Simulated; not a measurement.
**Gd (bcc type): how the settings move a single-point run**

Question: which choices in the input matter for Gd (bcc type)?

Computed with an electronic-structure code (reference: DFT, PBE, all-electron LAPW, scalar-relativistic, unless a step's input says otherwise).

2 further runs of the same task are left out: 2 that didn't finish.

### Step 1. The structure to begin with

It takes space group Im-3m (No. 229, cubic). Conventional cell: a = 3.421 Å, b = 3.421 Å, c = 3.421 Å, α = 90.00°, β = 90.00°, γ = 90.00°. Gd (site symmetry m-3m) is surrounded by 8 Gd at 2.96 Å.

Structure file:

```
CELL_PARAMETERS angstrom
-1.71073 1.71073 1.71073
1.71073 -1.71073 1.71073
1.71073 1.71073 -1.71073
ATOMIC_POSITIONS crystal
Gd 0.00000 0.00000 0.00000
```

### Step 2. Baseline

input.yaml

```yaml
crystal:
  lattice:
    - [-1.7107295052, 1.7107295052, 1.7107295052]
    - [1.7107295052, -1.7107295052, 1.7107295052]
    - [1.7107295052, 1.7107295052, -1.7107295052]
  atoms:
    - { symbol: Gd, position: [0.0, 0.0, 0.0], spin: 7.0 }
magnetization:
  spin_polarized: true
kpoints:
  mp_grid: { grid: [15, 15, 15] }
scf:
  occupations: { method: fermi_dirac, width: 0.08 }
hamiltonian:
  xc: pbe
  pseudopotentials: { kind: all_electron, lapw: { basis_error: 0.001 } }
output:
  forces: true
  stress: true
  eigenvalues: true
  populations: true
```

On the command line:

```bash
> dft run input.yaml --threads 1 --pin off --max-ram 3072MiB --backend cpu --events-out ev --progress --plain --runs-dir out
```

The main lines of its log:

```text
[...]
Basis set: ecut = 250.3849159116462 eV, 177 PW (Γ), exchange–correlation at level 2
[...]
Magnetic group: BNS 229.140 (UNI 1642), of the structure as read, at distance tolerance 2.7e-5 Å
k-points: 120 of 3375
[...]
SCF iter   1: F=—  HF=-306692.119405 eV  |F-HF|=—  |Δ(HF+E_count)|=         —  Δρ=7.20e-3 (↑5.80e-3 ↓7.20e-3)  dr2=8.01e-3  dr2_m=5.71e-3  M=7.209 μB ∫|m|=7.209 μB  β_m=0.30  ethr=2.33e-5  ⟨swp⟩=3.4  Hψ=40184  notcnv=0
[...]
preconditioner: auto → Kerker (q_TF=auto, 2.980 Å⁻¹)  [metal: Δε(μ)=0.020 eV  Ē_g=13.564 eV  σ=0.080 eV  W_gap=0.06  n_scr=12 (ndim 8)  ℏωp=33.2 eV  f_vac=0.000  D(μ)=2.04/eV (n_scr^D=18)]
[...]
SCF iter   2: F=—  HF=-306692.109340 eV  |F-HF|=—  |Δ(HF+E_count)|=   1.01e-2  Δρ=6.24e-3 (↑5.08e-3 ↓6.24e-3)  dr2=4.03e-3  dr2_m=4.88e-3  M=7.258 μB ∫|m|=7.258 μB  β_m=0.49  ethr=2.33e-5  ⟨swp⟩=2.0  Hψ=17174  notcnv=0
[...]
SCF iter   8: F=—  HF=-306692.129081 eV  |F-HF|=—  |Δ(HF+E_count)|=   1.54e-6  Δρ=9.07e-6 (↑8.00e-6 ↓9.07e-6)  dr2=7.74e-9  dr2_m=1.06e-8  M=7.491 μB ∫|m|=7.491 μB  β_m=0.98  ethr=4.34e-10  ⟨swp⟩=3.0  Hψ=18233  notcnv=0
SCF iter   9: F=-306692.129081 eV  HF=-306692.129081 eV  |F-HF|=6.98e-10  |Δ(HF+E_count)|=   2.85e-8  Δρ=2.14e-6 (↑1.16e-6 ↓2.14e-6)  dr2=4.86e-10  dr2_m=3.53e-10  M=7.491 μB ∫|m|=7.491 μB  ethr=2.28e-11  ⟨swp⟩=3.0  Hψ=18406  notcnv=0
[...]
SCF converged after 9 iterations
Magnetization: 7.4906 μB (20.7453 up, 13.2547 down)
[...]
Free energy (F): -306692.129081 eV
[...]
E sigma→0 (E₀):  -306692.113521 eV
[...]
Fermi energy:    24.398545 eV
[...]
  P = ⅓ Tr σ = 37.6821 GPa (376.821 kbar)
[...]
```

It took 44 s on 1 thread of Arm Neoverse V1, shared host; peak memory 0.5 GiB.

### Step 3. Changing settings: hubbard.sites [{species: Gd, l: f, u_eff: 1.0}], hubbard.double_counting fll, accuracy medium

Edit input.yaml of step 2 so:

```diff
@@ -16,2 +16,3 @@
   pseudopotentials: { kind: all_electron, lapw: { basis_error: 0.001 } }
+  hubbard: { sites: [{ species: Gd, l: f, u_eff: 1.0 }], double_counting: fll }
 output:
@@ -21 +22,2 @@
   populations: true
+accuracy: medium
```

On the command line:

```bash
> dft run input.yaml --threads 1 --pin off --max-ram 3072MiB --backend cpu --events-out ev --progress --plain --runs-dir out
```

The log of the run:

```text
Gd: projections on atomic orbitals take those of the free atom 1s2 2s2 2p6 3s2 3p6 3d10 4s2 4p6 4d10 4f7 5s2 5p6 5d1 6s2, of charge +0.00 (hamiltonian.pseudopotentials.projection_atoms)
LAPW: plane waves up to 8.107 Å⁻¹, error target 1.0e-3 eV per atom; small_component_spin mean_spin; Gd in spheres of 1.482 Å, 34 of its electrons in bands, Dirac shells []
Engine: dft
Pseudopotentials: kind: all_electron
Pseudopotential: Gd, LAPW, valence charge 34, Koelling and Harmon's equation, gaussian nucleus
Functional definition: PBE
  parameter kappa = 0.804
  parameter beta = 0.06672455060314922
  exchange = pbe_x(kappa = kappa, mu = beta*pi^2/3)
  correlation = pbe_c(beta = beta)
Crystal: 1 atoms, lattice volume = 20.026 Å³
Basis set: ecut = 250.3849159116462 eV, 177 PW (Γ), exchange–correlation at level 2
Bands: 25, of which v1, the nominal top of the filled ones, is band 17 counted from 1 (16 counted from 0)
Symmetry: 48 space group operations
Space group: Im-3m (ITA 229), of the structure as read, at distance tolerance 2.7e-5 Å
Magnetic group: BNS 229.140 (UNI 1642), of the structure as read, at distance tolerance 2.7e-5 Å
k-points: 120 of 3375
Non-local potential: Gd, projectors of the file, none
Initial density: superposition of atomic densities (chi_scale 0.1, normalization cell)
Starting moments: Σ|m| = 7 μB on 1 of 1 site
Initial wavefunctions: plane waves of lowest kinetic energy (no species holds an atomic orbital)
Functional: x = pbe(κ = 0.804, μ = 0.2195149727645171), c = pbe(β = 0.06672455060314922)
iter 1 solved again at ethr=2.47e-5 eV; its pass at ethr=1.00e-1 eV (dr2=8.41e-3 eV) is discarded
SCF iter   1: F=—  HF=-306692.041612 eV  |F-HF|=—  |Δ(HF+E_count)|=         —  Δρ=9.10e-3 (↑7.43e-3 ↓9.10e-3)  dr2=8.49e-3  dr2_m=1.04e-2  M=7.288 μB ∫|m|=7.288 μB  β_m=0.30  ethr=2.47e-5  ⟨swp⟩=3.4  Hψ=40111  notcnv=0
Mixer restart at iter 1: flushing history
preconditioner: auto → Kerker (q_TF=auto, 2.980 Å⁻¹)  [metal: Δε(μ)=0.025 eV  Ē_g=14.012 eV  σ=0.080 eV  W_gap=0.08  n_scr=12 (ndim 8)  ℏωp=33.2 eV  f_vac=0.000  D(μ)=1.82/eV (n_scr^D=18)]
spin=Collinear: Kerker preconditioning applied to the charge; magnetization (m = ρ↑ − ρ↓) channel mixes plain (no charge-response kernel on spin).
SCF iter   2: F=—  HF=-306692.033283 eV  |F-HF|=—  |Δ(HF+E_count)|=   8.33e-3  Δρ=7.71e-3 (↑6.46e-3 ↓7.71e-3)  dr2=4.25e-3  dr2_m=8.19e-3  M=7.342 μB ∫|m|=7.342 μB  β_m=0.58  ethr=2.47e-5  ⟨swp⟩=2.0  Hψ=17159  notcnv=0
SCF iter   3: F=—  HF=-306692.049407 eV  |F-HF|=—  |Δ(HF+E_count)|=   1.61e-2  Δρ=4.43e-3 (↑3.89e-3 ↓4.43e-3)  dr2=1.28e-3  dr2_m=2.89e-3  M=7.456 μB ∫|m|=7.456 μB  β_m=0.64  ethr=1.25e-5  ⟨swp⟩=3.0  Hψ=17681  notcnv=0
iter 4 solved again at ethr=2.13e-7 eV; its pass at ethr=3.75e-6 eV (dr2=7.23e-5 eV) is discarded
SCF iter   4: F=—  HF=-306692.056307 eV  |F-HF|=—  |Δ(HF+E_count)|=   6.90e-3  Δρ=1.39e-3 (↑1.31e-3 ↓1.39e-3)  dr2=7.23e-5  dr2_m=3.17e-4  M=7.546 μB ∫|m|=7.546 μB  β_m=0.70  ethr=2.13e-7  ⟨swp⟩=2.0  Hψ=29516  notcnv=0
SCF iter   5: F=—  HF=-306692.057215 eV  |F-HF|=—  |Δ(HF+E_count)|=         —  Δρ=3.36e-4 (↑3.36e-4 ↓3.35e-4)  dr2=1.37e-5  dr2_m=1.80e-5  M=7.577 μB ∫|m|=7.577 μB  β_m=0.85  ethr=2.13e-7  ⟨swp⟩=3.0  Hψ=18330  notcnv=0
the basis was enlarged: its passes take 138.3 KiB over the memory plan, 2 of 2 planned eigensolver slots
SCF iter   6: F=—  HF=-306692.057332 eV  |F-HF|=—  |Δ(HF+E_count)|=   1.16e-4  Δρ=5.71e-5 (↑4.94e-5 ↓5.71e-5)  dr2=1.81e-6  dr2_m=1.03e-7  M=7.588 μB ∫|m|=7.588 μB  β_m=0.93  ethr=4.03e-8  ⟨swp⟩=3.0  Hψ=17909  notcnv=0
SCF iter   7: F=—  HF=-306692.057336 eV  |F-HF|=—  |Δ(HF+E_count)|=   4.57e-6  Δρ=2.56e-5 (↑1.88e-5 ↓2.56e-5)  dr2=2.87e-7  dr2_m=2.37e-8  M=7.589 μB ∫|m|=7.589 μB  β_m=0.96  ethr=5.33e-9  ⟨swp⟩=2.6  Hψ=17421  notcnv=0
SCF iter   8: F=—  HF=-306692.057337 eV  |F-HF|=—  |Δ(HF+E_count)|=   7.95e-7  Δρ=3.88e-6 (↑2.78e-6 ↓3.88e-6)  dr2=3.19e-9  dr2_m=9.26e-10  M=7.589 μB ∫|m|=7.589 μB  β_m=0.96  ethr=8.43e-10  ⟨swp⟩=2.7  Hψ=17687  notcnv=0
SCF iter   9: F=-306692.057337 eV  HF=-306692.057337 eV  |F-HF|=2.91e-10  |Δ(HF+E_count)|=   1.70e-8  Δρ=1.72e-6 (↑1.52e-6 ↓1.72e-6)  dr2=1.76e-9  dr2_m=1.23e-10  M=7.589 μB ∫|m|=7.589 μB  ethr=9.37e-12  ⟨swp⟩=3.0  Hψ=17864  notcnv=0
SCF 1 converged in 9 iterations: F = -306692.057337 eV  dr2 = 1.76e-9
SCF converged after 9 iterations
Magnetization: 7.5891 μB (20.7946 up, 13.2054 down)
Absolute magnetization: 7.5891 μB (∫|ρ↑−ρ↓|)
Spin contamination: 0.0101 ħ² per cell (⟨S²⟩ above its minimum at these occupations)
Per-site moments (μB) at R_I (Å): [(7.405224926372306, 1.4815351884301804)]
Free energy (F): -306692.057337 eV
Harris-Foulkes:  -306692.057337 eV  (|F-HF|=2.91e-10)
Internal energy: -306692.031931 eV  (E = F + TS)
E sigma→0 (E₀):  -306692.044634 eV
Entropy (-TS):   -0.025406 eV (-25.406 meV/atom)
Fermi energy:    24.451886 eV
--- Per-component energies (eV) ---
  E_band       = -2427.647163
  E_kinetic    = 333386.078918
  E_xc         = -6809.480376
  E_hubbard    = 0.059373  (on-site DFT+U / exact-exchange correction)
  E_vhub       = -3.411885  (the Hubbard potential's part of the band-sum identity)
  E_electrostatic = -633268.689846  (all electrons and nuclei)
  E_smearing   = -0.025406  (= −TS)
  E_closure    = 0.000000  (closes the sum)
  E_atoms      = -306679.178813  (free atoms, spherical and without spin; not in F)
  Σ components = -306692.057337   (vs F -306692.057337, Δ=0.00e0)
  Basis errors (estimates in eV, not in F): energy 2.5e-4 per atom: plane waves 2.1e-4 (1.1e-4 summed), levels above the bands 1.2e-62, relativity 2.7e-7, radial functions 4.4e-5, core shells 1.1e-6; eigenvalues (radial functions only) 1.3e-6; not estimated: angular momenta, meshes, grids; target (lapw.basis_error) 1.0e-3; muffin-tin radii Gd 1.482 Å
--- Forces (eV/Å), atoms counted from 1 ---
  atom   1  Gd     0.00000000     0.00000000    -0.00000000
  max |Σ_I F_I| component: 6.08e-31 eV/Å
--- Stress (GPa, compression-positive) ---
       39.057413       0.000000       0.000000
        0.000000      39.057413       0.000000
        0.000000       0.000000      39.057413
  P = ⅓ Tr σ = 39.0574 GPa (390.574 kbar)
--- Band table (eV; the first three rows and the last of 240) ---
  k-point 0 ↑: bands = ["-246.9912", "-246.9912", "-246.9912", "-118.4994", "-118.4994", "-118.4994", "-118.4830", "-118.4830", "-20.5338", "3.5606", "3.5606", "3.5606", "19.2760", "19.5589", "19.5589", "19.5589", "20.0325", "20.0325", "20.0325", "20.1573", "25.9658", "25.9658", "25.9658", "29.5732", "29.5732"]
  k-point 1 ↑: bands = ["-246.9912", "-246.9912", "-246.9912", "-118.4994", "-118.4994", "-118.4994", "-118.4830", "-118.4830", "-20.5130", "3.4057", "3.5179", "3.5580", "19.5234", "19.5641", "19.5648", "19.5707", "20.0174", "20.0248", "20.0265", "20.1360", "25.8092", "25.9420", "26.2306", "29.2878", "29.5754"]
  k-point 2 ↑: bands = ["-246.9912", "-246.9912", "-246.9912", "-118.4995", "-118.4994", "-118.4994", "-118.4830", "-118.4830", "-20.4539", "2.9865", "3.3993", "3.5508", "19.5780", "19.5786", "19.6054", "19.9750", "19.9899", "20.0114", "20.1001", "20.1878", "25.3972", "25.8076", "26.9953", "28.8573", "29.6043"]
  k-point 119 ↓: bands = ["-241.0278", "-241.0278", "-241.0278", "-112.5848", "-112.5848", "-112.5848", "-112.5801", "-112.5801", "-16.4252", "3.9349", "3.9702", "3.9702", "21.4143", "21.4985", "25.6996", "25.9611", "25.9611", "25.9626", "26.4134", "26.4134", "26.4257", "34.4958", "34.4958", "35.1304", "36.7183"]
Occupation matrices written to <dir>
--- Löwdin populations: 1 site ---
  site symbol       q [e]    m [muB]
     0     Gd     63.9867     7.5919
  spilling = 0.000208 (of n_electrons = 64.000000)
```

It took 48 s on 1 thread of Arm Neoverse V1, shared host; peak memory 0.54 GiB.

Changing the Hubbard U moves the energy by +71.7 meV/atom, and the pressure goes from 37.7 to 39.1 GPa and the absolute moment goes from 7.49 to 7.59 μB. The U term adds an energy of its own, so the shift says nothing about which run is better. U shifts the shell's levels, filled ones down and empty ones up and enlarges the moments.

### Step 4. Variant: occupations.method tetrahedron, n_extra_bands 8, width left out

Edit input.yaml of step 2 so:

```diff
@@ -12,3 +12,4 @@
 scf:
-  occupations: { method: fermi_dirac, width: 0.08 }
+  occupations: { method: tetrahedron }
+  n_extra_bands: 8
 hamiltonian:
```

On the command line:

```bash
> dft run input.yaml --threads 1 --pin off --max-ram 3072MiB --backend cpu --events-out ev --progress --plain --runs-dir out
```

The log of the run:

```text
Warning: output.forces, output.stress, relax.cell or npt_langevin: where a Kohn–Sham band that disperses or a degenerate level is filled in part under the method tetrahedron, the forces or the stress that this run publishes need not agree with its energy (scf.occupations.method in the input reference, under Limitations); prefer a smearing scheme for the forces or the stress
Gd: projections on atomic orbitals take those of the free atom 1s2 2s2 2p6 3s2 3p6 3d10 4s2 4p6 4d10 4f7 5s2 5p6 5d1 6s2, of charge +0.00 (hamiltonian.pseudopotentials.projection_atoms)
LAPW: plane waves up to 8.107 Å⁻¹, error target 1.0e-3 eV per atom; small_component_spin mean_spin; Gd in spheres of 1.482 Å, 34 of its electrons in bands, Dirac shells []
scf.n_extra_bands = 8 over 17 filled bands (N_el = 34.0): the run solves 25 bands
[... 8 set-up lines as earlier in the session ...]
davidson cushion auto → on  (no smearing: the cushion is to keep the highest requested band from converging to the state above it; pin scf.eigensolver.cushion to override)
Crystal: 1 atoms, lattice volume = 20.026 Å³
Basis set: ecut = 250.3849159116462 eV, 177 PW (Γ), exchange–correlation at level 2
Bands: 25, of which v1, the nominal top of the filled ones, is band 17 counted from 1 (16 counted from 0)
[... 2 set-up lines as earlier in the session ...]
Magnetic group: BNS 229.140 (UNI 1642), of the structure as read, at distance tolerance 2.7e-5 Å
k-points: 120 of 3375
[... 2 set-up lines as earlier in the session ...]
Starting moments: Σ|m| = 7 μB on 1 of 1 site
[... 2 set-up lines as earlier in the session ...]
iter 1 solved again at ethr=2.90e-5 eV; its pass at ethr=1.00e-1 eV (dr2=9.85e-3 eV) is discarded
SCF iter   1: F=—  HF=-306692.099980 eV  |F-HF|=—  |Δ(HF+E_count)|=         —  Δρ=9.32e-3 (↑7.68e-3 ↓9.32e-3)  dr2=9.96e-3  dr2_m=1.07e-2  M=7.292 μB ∫|m|=7.292 μB  β_m=1.00  ethr=2.90e-5  ⟨swp⟩=3.3  Hψ=41432  notcnv=0
preconditioner: auto → Kerker (q_TF=auto, 2.980 Å⁻¹)  [metal: no gap  n_scr=12 (ndim 8)  ℏωp=33.2 eV  f_vac=0.000]
spin=Collinear: Kerker preconditioning applied to the charge; magnetization (m = ρ↑ − ρ↓) channel mixes plain (no charge-response kernel on spin).
SCF iter   2: F=—  HF=-306692.111654 eV  |F-HF|=—  |Δ(HF+E_count)|=   1.17e-2  Δρ=5.06e-3 (↑4.00e-3 ↓5.06e-3)  dr2=4.75e-3  dr2_m=2.55e-3  M=7.436 μB ∫|m|=7.436 μB  β_m=1.00  ethr=2.90e-5  ⟨swp⟩=3.0  Hψ=20398  notcnv=0
SCF iter   3: F=—  HF=-306692.114231 eV  |F-HF|=—  |Δ(HF+E_count)|=   2.58e-3  Δρ=2.67e-3 (↑2.27e-3 ↓2.67e-3)  dr2=2.47e-3  dr2_m=4.94e-4  M=7.500 μB ∫|m|=7.500 μB  β_m=1.00  ethr=1.40e-5  ⟨swp⟩=2.8  Hψ=19584  notcnv=0
SCF iter   4: F=—  HF=-306692.114327 eV  |F-HF|=—  |Δ(HF+E_count)|=         —  Δρ=1.07e-3 (↑1.02e-3 ↓1.07e-3)  dr2=6.05e-4  dr2_m=4.86e-5  M=7.521 μB ∫|m|=7.521 μB  β_m=1.00  ethr=7.28e-6  ⟨swp⟩=2.2  Hψ=19024  notcnv=0
the basis was enlarged: its passes take 690.7 KiB over the memory plan, 2 of 2 planned eigensolver slots
SCF iter   5: F=—  HF=-306692.114859 eV  |F-HF|=—  |Δ(HF+E_count)|=   5.32e-4  Δρ=5.94e-4 (↑4.96e-4 ↓5.94e-4)  dr2=1.14e-4  dr2_m=3.27e-5  M=7.537 μB ∫|m|=7.537 μB  β_m=1.00  ethr=1.78e-6  ⟨swp⟩=2.5  Hψ=19291  notcnv=0
SCF iter   6: F=—  HF=-306692.114764 eV  |F-HF|=—  |Δ(HF+E_count)|=   9.52e-5  Δρ=1.60e-4 (↑1.60e-4 ↓1.28e-4)  dr2=1.75e-5  dr2_m=4.69e-7  M=7.539 μB ∫|m|=7.539 μB  β_m=1.00  ethr=3.35e-7  ⟨swp⟩=2.4  Hψ=19105  notcnv=0
SCF iter   7: F=—  HF=-306692.114763 eV  |F-HF|=—  |Δ(HF+E_count)|=   4.53e-7  Δρ=1.13e-4 (↑1.13e-4 ↓1.04e-4)  dr2=1.19e-5  dr2_m=7.68e-8  M=7.540 μB ∫|m|=7.540 μB  β_m=0.30  ethr=5.15e-8  ⟨swp⟩=2.0  Hψ=18969  notcnv=0
Mixer restart at iter 7: flushing history
spin-set hold released at iteration 7 (site moments contracting): the magnetisation degrees of freedom join the quasi-Newton model from the next iteration; the mixer history was flushed
SCF iter   8: F=—  HF=-306692.114765 eV  |F-HF|=—  |Δ(HF+E_count)|=   2.25e-6  Δρ=9.54e-5 (↑9.54e-5 ↓8.78e-5)  dr2=8.67e-6  dr2_m=4.20e-8  M=7.540 μB ∫|m|=7.540 μB  β_m=0.49  ethr=3.51e-8  ⟨swp⟩=2.0  Hψ=18960  notcnv=0
SCF iter   9: F=—  HF=-306692.114757 eV  |F-HF|=—  |Δ(HF+E_count)|=   8.81e-6  Δρ=5.80e-5 (↑5.28e-5 ↓5.80e-5)  dr2=2.87e-6  dr2_m=6.62e-8  M=7.540 μB ∫|m|=7.540 μB  β_m=0.45  ethr=2.55e-8  ⟨swp⟩=2.0  Hψ=18960  notcnv=0
iter 10 solved again at ethr=1.90e-10 eV; its pass at ethr=8.44e-9 eV (dr2=6.47e-8 eV) is discarded
SCF iter  10: F=—  HF=-306692.114765 eV  |F-HF|=—  |Δ(HF+E_count)|=   8.47e-6  Δρ=9.95e-6 (↑8.30e-6 ↓9.95e-6)  dr2=6.47e-8  dr2_m=1.40e-9  M=7.540 μB ∫|m|=7.540 μB  β_m=0.64  ethr=1.90e-10  ⟨swp⟩=2.0  Hψ=32160  notcnv=0
SCF iter  11: F=-306692.114765 eV  HF=-306692.114765 eV  |F-HF|=5.59e-9  |Δ(HF+E_count)|=   2.03e-7  Δρ=3.27e-6 (↑3.10e-6 ↓3.27e-6)  dr2=4.58e-9  dr2_m=4.42e-10  M=7.540 μB ∫|m|=7.540 μB  ethr=1.90e-10  ⟨swp⟩=2.5  Hψ=19110  notcnv=0
SCF 1 converged in 11 iterations: F = -306692.114765 eV  dr2 = 4.58e-9
this state was not tested for a lower state beside it, because cold or Methfessel-Paxton smearing, or corrected tetrahedra, fill the levels in a way that the test cannot read (fill_not_monotonic; see scf.lower_state_search)
SCF converged after 11 iterations
Magnetization: 7.5402 μB (20.7701 up, 13.2299 down)
Absolute magnetization: 7.5402 μB (∫|ρ↑−ρ↓|)
Spin contamination: 0.0135 ħ² per cell (⟨S²⟩ above its minimum at these occupations)
Per-site moments (μB) at R_I (Å): [(7.356783489007224, 1.4815351884301804)]
Free energy (F): -306692.114765 eV
Harris-Foulkes:  -306692.114765 eV  (|F-HF|=5.59e-9)
Internal energy: -306692.114710 eV  (E = F + TS)
E sigma→0 (E₀):  -306692.114765 eV
Entropy (-TS):   -0.000055 eV (-0.055 meV/atom)
Fermi energy:    24.399533 eV
--- Per-component energies (eV) ---
  E_band       = -2421.176883
  E_kinetic    = 333385.578985
  E_xc         = -6809.526199
  E_electrostatic = -633268.167495  (all electrons and nuclei)
  E_smearing   = -0.000055  (= −TS)
  E_closure    = 0.000000  (closes the sum)
  E_atoms      = -306679.178813  (free atoms, spherical and without spin; not in F)
  Σ components = -306692.114765   (vs F -306692.114765, Δ=0.00e0)
  Basis errors (estimates in eV, not in F): energy 2.4e-4 per atom: plane waves 2.1e-4 (1.1e-4 summed), levels above the bands 0.0e0, relativity 2.7e-7, radial functions 3.3e-5, core shells 1.1e-6; eigenvalues (radial functions only) 2.0e-6; not estimated: angular momenta, meshes, grids; target (lapw.basis_error) 1.0e-3; muffin-tin radii Gd 1.482 Å
--- Forces (eV/Å), atoms counted from 1 ---
  atom   1  Gd    -0.00000000     0.00000000    -0.00000000
  max |Σ_I F_I| component: 5.83e-31 eV/Å
--- Stress (GPa, compression-positive) ---
       38.076427       0.000000       0.000000
        0.000000      38.076427       0.000000
        0.000000       0.000000      38.076427
  P = ⅓ Tr σ = 38.0764 GPa (380.764 kbar)
--- Band table (eV; the first three rows and the last of 240) ---
  k-point 0 ↑: bands = ["-246.8443", "-246.8443", "-246.8443", "-118.3599", "-118.3599", "-118.3599", "-118.3398", "-118.3398", "-20.4752", "3.6082", "3.6082", "3.6082", "19.2817", "20.1679", "20.1679", "20.1679", "20.6488", "20.6488", "20.6488", "20.7689", "25.9802", "25.9802", "25.9802", "29.5892", "29.5892"]
  k-point 1 ↑: bands = ["-246.8443", "-246.8443", "-246.8443", "-118.3599", "-118.3599", "-118.3599", "-118.3398", "-118.3398", "-20.4544", "3.4526", "3.5654", "3.6057", "19.5304", "20.1711", "20.1729", "20.1789", "20.6329", "20.6403", "20.6426", "20.7463", "25.8245", "25.9582", "26.2474", "29.3046", "29.5921"]
  k-point 2 ↑: bands = ["-246.8443", "-246.8443", "-246.8443", "-118.3599", "-118.3599", "-118.3599", "-118.3398", "-118.3398", "-20.3950", "3.0316", "3.4463", "3.5984", "20.1371", "20.1862", "20.2118", "20.2350", "20.5928", "20.6010", "20.6271", "20.7109", "25.4148", "25.8292", "27.0168", "28.8755", "29.6225"]
  k-point 119 ↓: bands = ["-240.9271", "-240.9271", "-240.9271", "-112.4896", "-112.4896", "-112.4896", "-112.4843", "-112.4843", "-16.3844", "3.9605", "3.9959", "3.9959", "21.4121", "21.4967", "25.2817", "25.5558", "25.5558", "25.5577", "26.0065", "26.0065", "26.0199", "34.5077", "34.5077", "35.1459", "36.7255"]
--- Löwdin populations: 1 site ---
  site symbol       q [e]    m [muB]
     0     Gd     63.9860     7.5433
  spilling = 0.000219 (of n_electrons = 64.000000)
```

It took 42 s on 1 thread of Arm Neoverse V1, shared host; peak memory 0.46 GiB.

Changing the smearing moves the energy by -1.2 meV/atom (σ→0 values), and the pressure goes from 37.7 to 38.1 GPa. Cost: 11 SCF cycles against 9.

### Step 5. Side by side

```
                                                                                             run     ending                                         energy change  pressure (GPa)  abs. moment (μB)  force (eV/Å)  cycles  time
                                                                                       reference  converged                                                     0            37.7              7.49          0.00       9  44 s
1: hubbard.sites [{species: Gd, l: f, u_eff: 1.0}], hubbard.double_counting fll, accuracy medium  converged  +71.7 meV/atom (U changed: no physical gain or loss)            39.1              7.59          0.00       9  48 s
                              2: occupations.method tetrahedron, n_extra_bands 8, width left out  converged                                   -1.2 meV/atom (σ→0)            38.1              7.54          0.00      11  42 s
```

Residual by cycle in the longest SCF loop of each run; runs are numbered as in the table. The quantity is the density residual dr2, in eV.

```
cycle  reference    run 1    run 2
    1    0.00801  0.00849  0.00996
    2    0.00403  0.00425  0.00475
    3    0.00122  0.00128  0.00247
    4     8.7e-5   7.2e-5   6.0e-4
    5     6.1e-6   1.4e-5   1.1e-4
    6     9.7e-7   1.8e-6   1.7e-5
    7     1.5e-7   2.9e-7   1.2e-5
    8     7.7e-9   3.2e-9   8.7e-6
    9    4.9e-10   1.8e-9   2.9e-6
   10          -        -   6.5e-8
   11          -        -   4.6e-9
```

What this shows: «occupations.method tetrahedron, n_extra_bands 8, width left out» moves the energy by -1.2 meV/atom. A changed U is a change of model: its shifts are not errors of convergence. The structure is not at rest: the sound run finds 38 GPa, so these are no properties of the relaxed crystal. 
